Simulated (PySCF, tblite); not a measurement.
**C₄H₅BrGeO: geometry, infrared bands and NMR shifts**

What infrared bands and NMR shifts should C₄H₅BrGeO (`BrC1=C[O][GeH2][CH]=C1`) show?

The runs use tblite 0.8.0 and PySCF 2.14.0, with density-fitted response routines of our own; the level of theory stands in each step. All values are computed, except where a source is named. Atoms are numbered from 0 throughout.

## Step 1: Starting geometry

12 atoms, charge 0, multiplicity 1; geometry from: force field or distance geometry start.

Bonds of the start (Å): Br0–C1 1.92, C1–C2 1.35, C2–O3 1.40, O3–Ge4 1.80, Ge4–C5 1.90, C5–C6 1.34, C6–C1 1.48, C2–H7 1.07, Ge4–H8 1.54, Ge4–H9 1.55, C5–H10 1.08, C6–H11 1.07.

## Step 2: Relaxing the molecule with GFN2-xTB

The job: settings as JSON, then the geometry in Å.

```
{"job": {"kind": "relax", "xc": "GFN2-xTB", "basis": "xTB"}, "charge": 0, "multiplicity": 1}
Br     3.323500     0.219000    -0.345500
C      1.426400    -0.042100    -0.155800
C      0.995400    -1.319700    -0.063700
O     -0.356900    -1.675100     0.070600
Ge    -1.682500    -0.465800     0.188800
C     -0.743500     1.176200     0.039300
C      0.586900     1.177700    -0.096400
H      1.716900    -2.113600    -0.115000
H     -2.394900    -0.565000     1.552100
H     -2.664300    -0.631000    -1.004200
H     -1.287100     2.109200     0.070800
H      1.081300     2.129500    -0.167100
```

Command:

```bash
$ OMP_NUM_THREADS=1 python probes_run.py task.json out
```

The driver reads the jobs from task.json and runs them one after another.

Output:

```text
step      E/eV     max force
  0    -575.49412    2.075
  1    -575.60804    0.744
  2    -575.64741    0.604
  3    -575.67340    0.570
  4    -575.70145    0.617
  5    -575.72060    0.463
  6    -575.74284    0.407
  7    -575.75864    0.338
  8    -575.76949    0.379
  9    -575.77722    0.341
 10    -575.78234    0.219
 11    -575.78586    0.136
 12    -575.78770    0.091
 13    -575.78863    0.099
 14    -575.78940    0.090
 15    -575.78988    0.064
 16    -575.79008    0.030
 17    -575.79016    0.033
 18    -575.79022    0.028
 19    -575.79027    0.024
 20    -575.79029    0.014
 21    -575.79031    0.008
```

Hardware: 1 thread of Arm Neoverse N1, shared host.

The steps of the relaxation:

```
step  energy from step 0 (eV)  largest force (eV/Å)
   0                   0.0000                2.0754
   1                  -0.1139                0.7443
   2                  -0.1533                0.6036
   3                  -0.1793                0.5697
   4                  -0.2073                0.6168
   5                  -0.2265                0.4633
   6                  -0.2487                0.4072
   7                  -0.2645                0.3383
   8                  -0.2754                0.3793
   9                  -0.2831                0.3410
  10                  -0.2882                0.2189
  11                  -0.2917                0.1358
  12                  -0.2936                0.0914
  13                  -0.2945                0.0994
  14                  -0.2953                0.0905
  15                  -0.2958                0.0636
  16                  -0.2960                0.0305
  17                  -0.2960                0.0333
  18                  -0.2961                0.0279
  19                  -0.2962                0.0239
  20                  -0.2962                0.0137
  21                  -0.2962                0.0082
```

Close pairs (by a distance rule), those that changed most:

```
  bond  before (Å)  after (Å)  change (Å)
 C2–O3       1.405      1.325      -0.079
 C1–C6       1.482      1.436      -0.046
Ge4–H9       1.554      1.511      -0.043
Ge4–C5       1.897      1.938      +0.040
Ge4–H8       1.541      1.511      -0.031
Br0–C1       1.924      1.908      -0.017
O3–Ge4       1.798      1.812      +0.014
 C2–H7       1.074      1.086      +0.012
```

The final coordinates are the input of the step that follows.

## Step 3: Infrared spectrum with GFN2-xTB

The job: settings as JSON, then the geometry in Å.

```
{"job": {"kind": "ir", "xc": "GFN2-xTB", "basis": "xTB"}, "charge": 0, "multiplicity": 1}
Br     3.285214     0.203084    -0.341398
C      1.399096    -0.004597    -0.145090
C      0.921204    -1.258485    -0.062791
O     -0.352318    -1.598833     0.075090
Ge    -1.718439    -0.413532     0.185311
C     -0.716409     1.238550     0.036910
C      0.620159     1.200600    -0.098863
H      1.590889    -2.112836    -0.107394
H     -2.370951    -0.755750     1.504341
H     -2.626477    -0.821855    -0.950836
H     -1.210604     2.197576     0.060877
H      1.179835     2.125392    -0.182184
```

Output:

```text
mode    cm-1     km/mol
  1      59.5      0.06
  2     193.7      1.77
  3     215.8      1.26
  4     218.0      1.12
  5     270.0      6.80
  6     401.6      2.01
  7     407.8     74.28
  8     448.9     30.77
  9     474.1     36.86
 10     503.8    114.87
 11     547.7     13.87
 12     595.0      6.45
 13     665.9     81.67
 14     723.7     26.27
 15     831.0    303.33
 16     851.0      0.00
 17     858.6     10.89
 18     924.8      2.12
 19    1006.8     40.22
 20    1153.2     53.65
 21    1222.3    115.57
 22    1294.6      4.85
 23    1340.8      7.50
 24    1543.8     73.21
 25    1620.0     64.22
 26    1899.9    268.14
 27    1932.2    490.85
 28    3006.4     30.64
 29    3035.3     22.74
 30    3067.2     13.74
```

The strongest bands and the atoms that carry them (share of the mass-weighted mode):

```
cm⁻¹  km/mol                                atoms
 408    74.3           O3 31 %, Br0 18 %, C2 17 %
 504   114.9   C5 22 %, H9 19 %, H8 18 %, C1 13 %
 666    81.7            H8 29 %, H9 29 %, C5 19 %
 831   303.3                     H8 48 %, H9 48 %
1222   115.6  O3 24 %, H7 20 %, C2 20 %, H11 18 %
1544    73.2   C6 37 %, C1 23 %, C5 22 %, C2 16 %
1900   268.1                     H8 51 %, H9 47 %
1932   490.9                     H9 51 %, H8 47 %
```

## Step 4: NMR shieldings: PBE0/pcSseg-1

The job, as its differences from that of step 3:

```diff
@@ -1,2 +1,2 @@
-{"job": {"kind": "ir", "xc": "GFN2-xTB", "basis": "xTB"}, "charge": 0, "multiplicity": 1}
+{"job": {"kind": "nmr", "xc": "PBE0", "basis": "pcSseg-1"}, "charge": 0, "multiplicity": 1}
 Br     3.285214     0.203084    -0.341398
```

Method: GIAO PBE0/pcSseg-1 NMR shielding, non-relativistic, gas phase.

Output:

```text
coarse grid: 53008 points
cycle   1  E = -4880.3181253587  dE = -7.349e-01  |g| = 1.260e+00  |ddm| = 3.753e+00
cycle   2  E = -4880.1200042875  dE =  1.981e-01  |g| = 1.500e+00  |ddm| = 1.610e+00
cycle   3  E = -4880.4063256191  dE = -2.863e-01  |g| = 4.466e-01  |ddm| = 1.372e+00
cycle   4  E = -4880.4409599400  dE = -3.463e-02  |g| = 1.401e-01  |ddm| = 4.308e-01
cycle   5  E = -4880.4442579218  dE = -3.298e-03  |g| = 4.101e-02  |ddm| = 1.475e-01
cycle   6  E = -4880.4446759258  dE = -4.180e-04  |g| = 1.318e-02  |ddm| = 4.847e-02
cycle   7  E = -4880.4447090869  dE = -3.316e-05  |g| = 1.647e-03  |ddm| = 1.013e-02
cycle   8  E = -4880.4447093630  dE = -2.761e-07  |g| = 5.976e-04  |ddm| = 1.735e-03
final grid: 109016 points
cycle   9  E = -4880.4447316217  dE =  1.061e-07  |g| = 9.181e-04  |ddm| = 2.107e-03
cycle  10  E = -4880.4447311293  dE =  4.924e-07  |g| = 1.620e-03  |ddm| = 2.538e-03
cycle  11  E = -4880.4447318517  dE = -7.224e-07  |g| = 1.630e-04  |ddm| = 1.626e-03
cycle  12  E = -4880.4447318579  dE = -6.220e-09  |g| = 2.246e-05  |ddm| = 1.456e-04
cycle  13  E = -4880.4447318580  dE = -7.458e-11  |g| = 6.154e-06  |ddm| = 2.137e-05
converged SCF energy = -4880.4447318580

GIAO shielding tensors (ppm)
atom      isotropic    diamagn.    paramagn.     s11        s22        s33       span
  0 Br    2124.314    3121.295    -996.981   1520.539   1823.509   3028.894   1508.355
  1 C       72.069     257.971    -185.902    -17.293    114.052    119.448    136.741
  2 C       27.162     243.788    -216.627    -67.238     52.228     96.495    163.733
  3 O      196.546     400.971    -204.425     64.685    168.294    356.659    291.974
  4 Ge    1358.355    2754.424   -1396.069   1255.482   1344.797   1474.786    219.304
  5 C       77.238     260.519    -183.281    -22.258     92.330    161.643    183.901
  6 C       31.228     249.047    -217.819    -85.678     37.969    141.393    227.071
  7 H       24.407      28.392      -3.984     19.058     24.463     29.701     10.643
  8 H       25.772      27.697      -1.925     19.477     20.952     36.887     17.411
  9 H       25.774      27.697      -1.923     19.481     20.954     36.888     17.407
 10 H       26.305      30.423      -4.118     23.876     26.593     28.447      4.571
 11 H       24.518      29.733      -5.215     20.788     22.768     30.000      9.212
```

Wall time 67 s (1 thread of Arm Neoverse N1, shared host); peak memory 0.89 GiB.

The references, computed at this level on geometries of the same kind, shield at (ppm): ¹H TMS 31.72, ¹³C TMS 186.9, ¹⁷O H2O 336.1, ⁷³Ge GeMe4 1331, ⁷⁹Br HBr 2622. Their shielding less the atom's gives the shift. The references are single molecules in the gas phase, so shifts against H2O, NH3, PH3, H3PO4 or CFCl3 are not on the usual liquid scales and can be off by tens of ppm. Atoms listed in one row are averaged.

```
 atoms                                                   environment  σ (ppm)  δ (ppm)
    C2                                  alkene carbon bearing oxygen     27.2    159.8
    C6                                                     alkene CH     31.2    155.7
    C1                 β carbon of an enol-ether or enamine type C=C     72.1    114.9
    C5                                                     alkene CH     77.2    109.7
    H7                   hydrogen on an alkene carbon bearing oxygen    24.41     7.31
   H11                                      hydrogen on an alkene CH    24.52     7.20
H8, H9  hydrogen on a germanium bonded to C, O, in a 6-membered ring    25.77     5.94
   H10                                      hydrogen on an alkene CH    26.31     5.41
   Br0                                           bromine bonded to C     2124      498
    O3                  oxygen bonded to C, Ge, in a 6-membered ring    196.5    139.5
   Ge4           germanium bonded to C, O, 2 H, in a 6-membered ring     1358      -27
```

Charges from the same density, by scheme (e):

```
atoms  Mulliken    IAO  Hirshfeld  ESP fit
  Br0     -0.11  -0.01      -0.04    -0.04
   C1     -0.40  -0.17      -0.06    -0.56
   C2      0.39   0.10       0.03     0.49
   O3     -0.65  -0.52      -0.20    -0.50
  Ge4      0.80   0.86       0.44     0.80
   C5     -0.45  -0.45      -0.16    -0.65
   C6      0.10  -0.11      -0.05     0.34
```

Mayer bond orders: Br0–C1 1.03, C1–C2 1.63, C2–O3 1.08, O3–Ge4 0.69, Ge4–C5 0.92, C5–C6 1.75, C6–C1 1.08.

Ring of atoms C1, C2, O3, Ge4, C5, C6: NICS(0) 1.3, NICS(1) -0.3, NICS(1)zz 4.8 ppm (means of both faces).

## Step 5: Summary of results

| quantity | value |
| --- | --- |
| strongest single infrared mode (GFN2-xTB) | 1932 cm⁻¹, 491 km/mol |
| zero-point energy (GFN2-xTB) | 44.8 kcal/mol |
| ¹³C shifts against TMS (PBE0/pcSseg-1) | 159.8, 155.7, 114.9, 109.7 ppm |
| ¹H shifts against TMS (PBE0/pcSseg-1, means over atoms taken as alike) | 7.31, 7.20, 5.94, 5.41 ppm |
| ⁷⁹Br shifts against HBr (PBE0/pcSseg-1) | 498 ppm |
| ¹⁷O shifts against H2O (PBE0/pcSseg-1) | 139.5 ppm |
| ⁷³Ge shifts against GeMe4 (PBE0/pcSseg-1) | -27 ppm |

What this shows: The optimisation took 21 steps and gained 0.296 eV; among the close pairs (by a distance rule), C2–O3 changed most, from 1.405 to 1.325 Å. All 30 modes are real, so the xTB geometry is a minimum. The strongest single mode, at 1932 cm⁻¹, moves mainly H9 and H8. Unscaled tight-binding wavenumbers are off by several per cent, some by more. Its intensities can rank the bands wrongly. C1 stands next to heavy halogen, whose spin-orbit shielding this run leaves out, so the computed shift lies too far downfield, most of all for carbon beside Br or I. At PBE0/pcSseg-1: Shielding is most anisotropic at Br0 (span 1508 ppm, paramagnetic term -997 ppm). Spin-orbit coupling is left out, which matters for shieldings and couplings at and beside the heavy atoms.
